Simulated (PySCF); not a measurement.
# NiH₆O₆ (-2): ligand-field states

What do calculations give for the ligand-field states of NiH₆O₆ (-2)?

Programs: PySCF 2.14.0, with routines of our own; each step states its level. All values are computed. Atoms count from 0.

## (1) The starting structure

13 atoms, charge -2, states of the metal's open shell are computed; geometry from: model geometry, bond lengths from ionic radii.

## (2) Ligand-field states: state-averaged CASSCF in water

Job settings and geometry (Å):

```
{"job": {"kind": "lf", "basis": {"metal": "x2c-TZVPall", "ligand": "x2c-SVPall"}, "nevpt": true, "solvent": "water"}, "charge": -2, "metal": "Ni", "open_shell": "d6"}
Ni     0.000000     0.000000     0.000000
O      0.000000     0.000000     1.810000
H      0.800000     0.000000     2.350000
O      0.000000     0.000000    -1.810000
H     -0.800000     0.000000    -2.350000
O      1.810000     0.000000     0.000000
H      2.350000     0.800000     0.000000
O     -1.810000     0.000000     0.000000
H     -2.350000    -0.800000     0.000000
O      0.000000     1.810000     0.000000
H      0.000000     2.350000     0.800000
O     -0.000000    -1.810000     0.000000
H     -0.000000    -2.350000    -0.800000
```

Level: state-averaged CASSCF of the metal d shell, SC-NEVPT2 on the averaged canonical orbitals, state-interaction spin-orbit coupling.

The run is started by

```console
$ OMP_NUM_THREADS=1 python lf_run.py task.json out
```

One launch serves the whole session: the jobs run in the order shown.

Output:

```text
basis functions 162, electrons 84, active (6e, 5o)
stage 1: DIIS on the effective Fock matrix, level shift 0.30
cycle   1  E = -1960.6739667697  dE = -1.961e+03  max|g| = 4.484e+00
cycle   2  E = -1968.6049544048  dE = -7.931e+00  max|g| = 2.109e+00
cycle   3  E = -1970.9975072378  dE = -2.393e+00  max|g| = 1.048e+00
cycle   4  E = -1970.3842856374  dE =  6.132e-01  max|g| = 5.295e-01
cycle   5  E = -1971.1558083297  dE = -7.715e-01  max|g| = 1.823e-01
cycle   6  E = -1970.6865379539  dE =  4.693e-01  max|g| = 5.322e-01
cycle   7  E = -1970.6283319382  dE =  5.821e-02  max|g| = 6.023e-01
cycle   8  E = -1970.4455213256  dE =  1.828e-01  max|g| = 8.068e-01
cycle   9  E = -1970.3942530611  dE =  5.127e-02  max|g| = 8.439e-01
cycle  10  E = -1970.4065064561  dE = -1.225e-02  max|g| = 8.363e-01
cycle  11  E = -1970.3968868195  dE =  9.620e-03  max|g| = 8.408e-01
cycle  12  E = -1970.5341633097  dE = -1.373e-01  max|g| = 7.870e-01
cycle  13  E = -1970.8943441698  dE = -3.602e-01  max|g| = 5.916e-01
cycle  14  E = -1971.1918236080  dE = -2.975e-01  max|g| = 3.558e-01
cycle  15  E = -1971.3610605182  dE = -1.692e-01  max|g| = 1.859e-01
stage 2: quasi-Newton rotations from the point of smallest gradient
cycle  17  E = -1971.3868489259  dE = -2.310e-01  max|g| = 8.733e-02
cycle  19  E = -1971.4156510629  dE = -2.880e-02  max|g| = 7.045e-02
cycle  20  E = -1971.4182210832  dE = -2.570e-03  max|g| = 1.508e-01
cycle  23  E = -1971.4521151888  dE = -3.389e-02  max|g| = 5.395e-02
cycle  24  E = -1971.4574162413  dE = -5.301e-03  max|g| = 1.574e-02
cycle  25  E = -1971.4583413519  dE = -9.251e-04  max|g| = 5.434e-03
cycle  26  E = -1971.4584598718  dE = -1.185e-04  max|g| = 2.613e-03
cycle  27  E = -1971.4585014379  dE = -4.157e-05  max|g| = 1.269e-03
cycle  28  E = -1971.4585082554  dE = -6.818e-06  max|g| = 7.757e-04
cycle  29  E = -1971.4585096071  dE = -1.352e-06  max|g| = 1.768e-04
cycle  30  E = -1971.4585097654  dE = -1.583e-07  max|g| = 7.235e-05
cycle  31  E = -1971.4585097913  dE = -2.584e-08  max|g| = 4.008e-05
cycle  32  E = -1971.4585097967  dE = -5.417e-09  max|g| = 8.924e-06
converged average energy = -1971.4585097967

 mult deg   label        CASSCF/cm-1   NEVPT2/cm-1
   1   1   1Ag                 0.0           0.0
   3   1   3Ag              5099.9       30446.6
   3   2   3Eg              4886.0       30490.0
   3   1   3Ag             10419.6       36573.1
   1   1   1Ag             12808.8       37951.4
   3   2   3Eg             11185.3       37984.9
   1   2   1Eg             12694.7       38300.5
   5   2   5Eg              3643.8       49124.9
   1   1   1Ag             22567.2       49564.0
   5   1   5Ag              4412.8       49629.4
   1   2   1Eg             23507.6       52448.9
   3   1   3Ag             21843.9       63641.5
   3   2   3Eg             22162.7       63845.2
   3   2   3Eg             23469.7       65360.6
   3   1   3Ag             23946.1       66151.3
   3   2   3Eg             30397.8       69984.4
   3   1   3Ag             30968.0       70316.5
   3   1   3Ag             28045.9       71665.0
   3   2   3Eg             28211.6       71734.9
   1   2   1Eg             32849.1       72306.7
   3   2   3Eg             29403.5       72853.8
   1   1   1Ag             33402.7       73480.7
   1   2   1Eg             33442.6       74670.6
   1   1   1Ag             35241.3       76785.1
   1   2   1Eg             41570.6       80455.9
   5   2   5Eg             25358.5       81153.7
   1   1   1Ag             42199.0       81316.9
   1   1   1Ag             39954.8       81777.3
   1   2   1Eg             40560.8       81890.8
   1   1   1Ag             42057.2       82646.4
   3   1   3Ag             45452.9       86755.2
   3   1   3Ag             42027.8       88266.0
   3   2   3Eg             44386.8       90755.9
   3   2   3Eg             45325.9       90995.6
   1   2   1Eg             51608.4       93106.2
   1   2   1Eg             54283.6       98101.7
   1   1   1Ag             53729.0       98293.3
   3   2   3Eg             50716.0       98917.5
   3   1   3Ag             51676.0       99193.4
   1   2   1Eg             59304.6      101966.4
   3   1   3Ag             50663.9      102541.4
   3   2   3Eg             51457.3      102893.8
   3   1   3Ag             51604.5      103288.5
   1   1   1Ag             63540.2      104476.0
   3   2   3Eg             55328.6      105274.3
   1   2   1Eg             64536.9      107868.6
   3   1   3Ag             65964.1      108505.3
   1   1   1Ag             60326.3      108926.1
   1   1   1Ag             61206.3      109005.2
   1   2   1Eg             63530.6      109158.1
   1   1   1Ag             64948.2      112273.0
   3   2   3Eg             73092.2      118244.0
   1   2   1Eg             86123.1      118721.2
   3   1   3Ag             75547.7      119008.3
   3   2   3Eg             75200.8      119506.7
   3   1   3Ag             74721.4      120381.6
   1   1   1Ag             86948.7      120608.5
   1   2   1Eg             83527.8      123358.1
   1   1   1Ag             83713.1      125002.3
   1   2   1Eg             79567.9      127217.0

spin-orbit levels / cm-1
      0.00  x1  1Ag 1.00
  30192.32  x2  3Eg 0.95 3Ag 0.05
  30222.28  x2  3Eg 0.50 3Ag 0.50
  30238.30  x1  3Ag 0.72 3Eg 0.28
  30698.48  x2  3Eg 0.55 3Ag 0.45
  30771.83  x1  3Eg 0.99
  31008.20  x1  3Eg 0.71 3Ag 0.28
  36296.53  x1  3Ag 0.82 1Ag 0.12 3Eg 0.05
  36524.52  x2  3Ag 0.92 3Eg 0.04 1Eg 0.03
  37491.63  x2  3Eg 0.72 1Eg 0.24 3Ag 0.04
  38035.82  x1  1Ag 0.52 3Eg 0.30 3Ag 0.17
  38038.87  x2  3Eg 0.95 3Ag 0.03
  38252.29  x1  3Eg 1.00
  38502.34  x1  3Eg 0.65 1Ag 0.35
  38703.45  x2  1Eg 0.71 3Eg 0.28
  48734.69  x2  5Eg 0.92 5Ag 0.08
  48817.45  x1  5Eg 0.83 5Ag 0.17
  49004.82  x1  5Eg 1.00
  49100.24  x2  5Eg 0.90 5Ag 0.10
  49274.73  x2  5Eg 0.80 5Ag 0.20
  49570.32  x1  5Eg 0.97
  49570.91  x1  5Eg 1.00
  49591.14  x1  1Ag 0.97
  49802.16  x2  5Ag 0.80 5Eg 0.20
  49842.62  x2  5Ag 0.82 5Eg 0.17
  49853.97  x1  5Ag 0.83 5Eg 0.17
  52465.32  x2  1Eg 1.00
  63611.15  x2  3Ag 0.88 3Eg 0.08
  63653.35  x1  3Ag 0.97
  63772.17  x2  3Eg 0.88 3Ag 0.08 3Eg 0.03
```

Wall time 16 s (1 thread of Arm Neoverse V2, shared host); peak memory 0.41 GiB.

Warnings kept with the result: strongly covalent, metal-shell active space is small for this complex.

In short:

| quantity | value |
| --- | --- |
| spin-orbit constant ζ | 614 cm⁻¹ |

Powder susceptibility:

| T (K) | χT (cm³ K/mol) | μ(eff) |
| --- | --- | --- |
| 2 | 0.000 | 0.03 |
| 5 | 0.000 | 0.04 |
| 10 | 0.001 | 0.06 |
| 20 | 0.001 | 0.09 |
| 30 | 0.001 | 0.11 |
| 50 | 0.002 | 0.14 |
| 75 | 0.004 | 0.17 |
| 100 | 0.005 | 0.20 |
| 150 | 0.007 | 0.24 |
| 200 | 0.009 | 0.28 |
| 250 | 0.012 | 0.31 |
| 300 | 0.014 | 0.34 |

Orbitals, density, ELF and potential are computed afterwards from the orbital file.

## (3) Ligand-field states: state-averaged CASSCF (axial bond length × 0.9) in water

Job settings and geometry (Å):

```
{"job": {"kind": "lf", "basis": {"metal": "x2c-TZVPall", "ligand": "x2c-SVPall"}, "nevpt": true, "solvent": "water", "reuse": true}, "charge": -2, "metal": "Ni", "open_shell": "d6"}
Ni     0.000000     0.000000     0.000000
O      0.000000     0.000000     1.629000
H      0.800000     0.000000     2.169000
O      0.000000     0.000000    -1.629000
H     -0.800000     0.000000    -2.169000
O      1.810000     0.000000     0.000000
H      2.350000     0.800000     0.000000
O     -1.810000     0.000000     0.000000
H     -2.350000    -0.800000     0.000000
O      0.000000     1.810000     0.000000
H      0.000000     2.350000     0.800000
O     -0.000000    -1.810000     0.000000
H     -0.000000    -2.350000    -0.800000
```

With the program's defaults for keys left out, this is: state-averaged CASSCF of the metal d shell, SC-NEVPT2 on the averaged canonical orbitals, state-interaction spin-orbit coupling.

Output:

```text
basis functions 162, electrons 84, active (6e, 5o)
start from the orbitals of the previous structure
stage 1: DIIS on the effective Fock matrix, level shift 0.30
cycle   1  E = -1967.0343656828  dE = -1.967e+03  max|g| = 5.156e+00
cycle   2  E = -1969.9778044162  dE = -2.943e+00  max|g| = 9.515e-01
cycle   3  E = -1970.2772495788  dE = -2.994e-01  max|g| = 1.332e+00
cycle   4  E = -1971.3226663589  dE = -1.045e+00  max|g| = 9.725e-02
cycle   5  E = -1971.3392091696  dE = -1.654e-02  max|g| = 2.024e-01
cycle   6  E = -1971.2921587298  dE =  4.705e-02  max|g| = 1.779e-01
cycle   7  E = -1971.1939528571  dE =  9.821e-02  max|g| = 1.641e-01
cycle   8  E = -1971.0009975082  dE =  1.930e-01  max|g| = 3.514e-01
cycle   9  E = -1970.7429076371  dE =  2.581e-01  max|g| = 5.393e-01
cycle  10  E = -1970.5372247374  dE =  2.057e-01  max|g| = 6.535e-01
cycle  11  E = -1970.4282050659  dE =  1.090e-01  max|g| = 6.659e-01
cycle  12  E = -1970.3691817061  dE =  5.902e-02  max|g| = 7.529e-01
cycle  13  E = -1970.3361446875  dE =  3.304e-02  max|g| = 7.457e-01
cycle  14  E = -1970.3598345258  dE = -2.369e-02  max|g| = 7.986e-01
cycle  15  E = -1970.4183318010  dE = -5.850e-02  max|g| = 7.506e-01
stage 2: quasi-Newton rotations from the point of smallest gradient
cycle  17  E = -1971.3681168870  dE = -4.545e-02  max|g| = 7.497e-02
cycle  19  E = -1971.3779729745  dE = -9.856e-03  max|g| = 4.719e-02
cycle  20  E = -1971.3829722018  dE = -4.999e-03  max|g| = 2.247e-02
cycle  21  E = -1971.3844740505  dE = -1.502e-03  max|g| = 5.993e-03
cycle  22  E = -1971.3846006808  dE = -1.266e-04  max|g| = 2.118e-03
cycle  23  E = -1971.3846401655  dE = -3.948e-05  max|g| = 7.812e-04
cycle  24  E = -1971.3846438323  dE = -3.667e-06  max|g| = 2.702e-04
cycle  25  E = -1971.3846442558  dE = -4.235e-07  max|g| = 6.289e-05
cycle  26  E = -1971.3846442951  dE = -3.931e-08  max|g| = 2.811e-05
cycle  27  E = -1971.3846442991  dE = -4.045e-09  max|g| = 1.100e-05
cycle  28  E = -1971.3846443000  dE = -8.731e-10  max|g| = 4.336e-06
converged average energy = -1971.3846443000

 mult deg   label        CASSCF/cm-1   NEVPT2/cm-1
   1   1   1Ag                 0.0           0.0
   3   1   3Ag              9029.2       20854.7
   3   1   3Ag              5422.3       27135.4
   3   1   3Ag             17057.5       30350.0
   1   1   1Ag             17936.5       30412.2
   3   1   3Ag              8164.8       30455.2
   1   1   1Ag             13482.0       35358.5
   1   1   1Ag             18026.4       39318.6
   3   1   3Ag             18204.3       39517.4
   1   1   1Ag             28091.8       41341.2
   5   1   5Ag             11479.3       44478.6
   3   1   3Ag             22947.3       44825.7
   5   1   5Ag             12843.6       45228.9
   1   1   1Ag             29788.3       50618.5
   3   1   3Ag             24652.5       52568.4
   5   1   5Ag             14832.5       53869.6
   1   1   1Ag             34253.4       58461.4
   3   1   3Ag             31739.2       61207.4
   3   1   3Ag             25757.8       61230.6
   3   1   3Ag             36000.3       61507.3
   3   1   3Ag             32768.8       62619.0
   3   1   3Ag             32943.6       63145.3
   1   1   1Ag             43958.2       65198.6
   1   1   1Ag             36993.0       65283.6
   3   1   3Ag             35405.8       65949.5
   3   1   3Ag             38167.8       66373.2
   3   1   3Ag             38981.1       68224.3
   1   1   1Ag             44231.6       68459.7
   1   1   1Ag             35164.0       68919.8
   3   1   3Ag             39324.0       69503.8
   3   1   3Ag             35297.9       70843.8
   3   1   3Ag             38866.8       71700.8
   1   1   1Ag             45957.3       73468.3
   1   1   1Ag             39471.2       75026.3
   3   1   3Ag             41531.9       75135.1
   3   1   3Ag             48935.3       75673.6
   5   1   5Ag             31812.0       75890.2
   1   1   1Ag             50788.9       76573.0
   1   1   1Ag             50545.9       76588.3
   3   1   3Ag             40882.4       77245.0
   1   1   1Ag             50102.9       77342.9
   1   1   1Ag             47889.2       78184.4
   1   1   1Ag             46566.5       79594.6
   1   1   1Ag             48379.5       79942.4
   5   1   5Ag             43071.3       86760.4
   1   1   1Ag             53590.1       86960.0
   1   1   1Ag             61820.2       89256.7
   3   1   3Ag             50865.9       89580.3
   3   1   3Ag             52718.9       91021.2
   3   1   3Ag             56645.1       91244.0
   1   1   1Ag             59676.8       93029.4
   3   1   3Ag             59966.7       93123.1
   1   1   1Ag             60997.4       94423.7
   3   1   3Ag             65258.2       95839.9
   1   1   1Ag             67004.0       97568.9
   3   1   3Ag             57440.5       97722.8
   3   1   3Ag             57902.1       98384.1
   1   1   1Ag             65847.1       99256.9
   3   1   3Ag             60684.5       99411.5
   3   1   3Ag             63980.9      100994.7

spin-orbit levels / cm-1
      0.00  x1  1Ag 1.00
  20855.07  x1  3Ag 0.99
  20855.36  x1  3Ag 1.00
  20865.95  x1  3Ag 1.00
  27088.88  x1  3Ag 0.98
  27145.41  x1  3Ag 0.98
  27171.29  x1  3Ag 0.99
  30107.01  x1  3Ag 0.57 3Ag 0.40
  30161.19  x1  3Ag 0.65 3Ag 0.34
  30288.03  x1  1Ag 0.48 3Ag 0.31 3Ag 0.19
  30360.19  x1  3Ag 0.80 3Ag 0.11 1Ag 0.08
  30666.71  x1  3Ag 0.61 1Ag 0.28 3Ag 0.10
  30715.25  x1  3Ag 0.56 3Ag 0.33 1Ag 0.10
  30734.06  x1  3Ag 0.63 3Ag 0.34
  35425.66  x1  1Ag 0.99
  39285.37  x1  1Ag 0.81 3Ag 0.17
  39449.63  x1  3Ag 0.83 1Ag 0.12 1Ag 0.04
  39535.17  x1  3Ag 0.98
  39576.51  x1  3Ag 0.95 1Ag 0.04
  41457.07  x1  1Ag 0.95 3Ag 0.04
  44392.30  x1  5Ag 0.85 5Ag 0.14
  44392.53  x1  5Ag 0.85 5Ag 0.14
  44472.18  x1  5Ag 0.84 5Ag 0.10 3Ag 0.06
  44495.51  x1  5Ag 0.86 5Ag 0.08 3Ag 0.06
  44541.42  x1  5Ag 0.97
  44676.79  x1  3Ag 0.70 5Ag 0.26
  44739.27  x1  3Ag 0.70 5Ag 0.16 5Ag 0.14
  44746.27  x1  3Ag 0.72 5Ag 0.15 5Ag 0.12
  45436.15  x1  5Ag 0.86 5Ag 0.14
  45436.25  x1  5Ag 0.86 5Ag 0.13
```

Run time: 12 s. Hardware: 1 thread of Arm Neoverse V2, shared host; peak memory 0.41 GiB.

Warnings kept with the result: strongly covalent, metal-shell active space is small for this complex.

Key values:

| quantity | value |
| --- | --- |
| spin-orbit constant ζ | 616 cm⁻¹ |

Powder susceptibility:

| T (K) | χT (cm³ K/mol) | μ(eff) |
| --- | --- | --- |
| 2 | 0.000 | 0.03 |
| 20 | 0.001 | 0.09 |
| 100 | 0.005 | 0.20 |
| 300 | 0.015 | 0.35 |

(Part 1 of 3 ends here.)
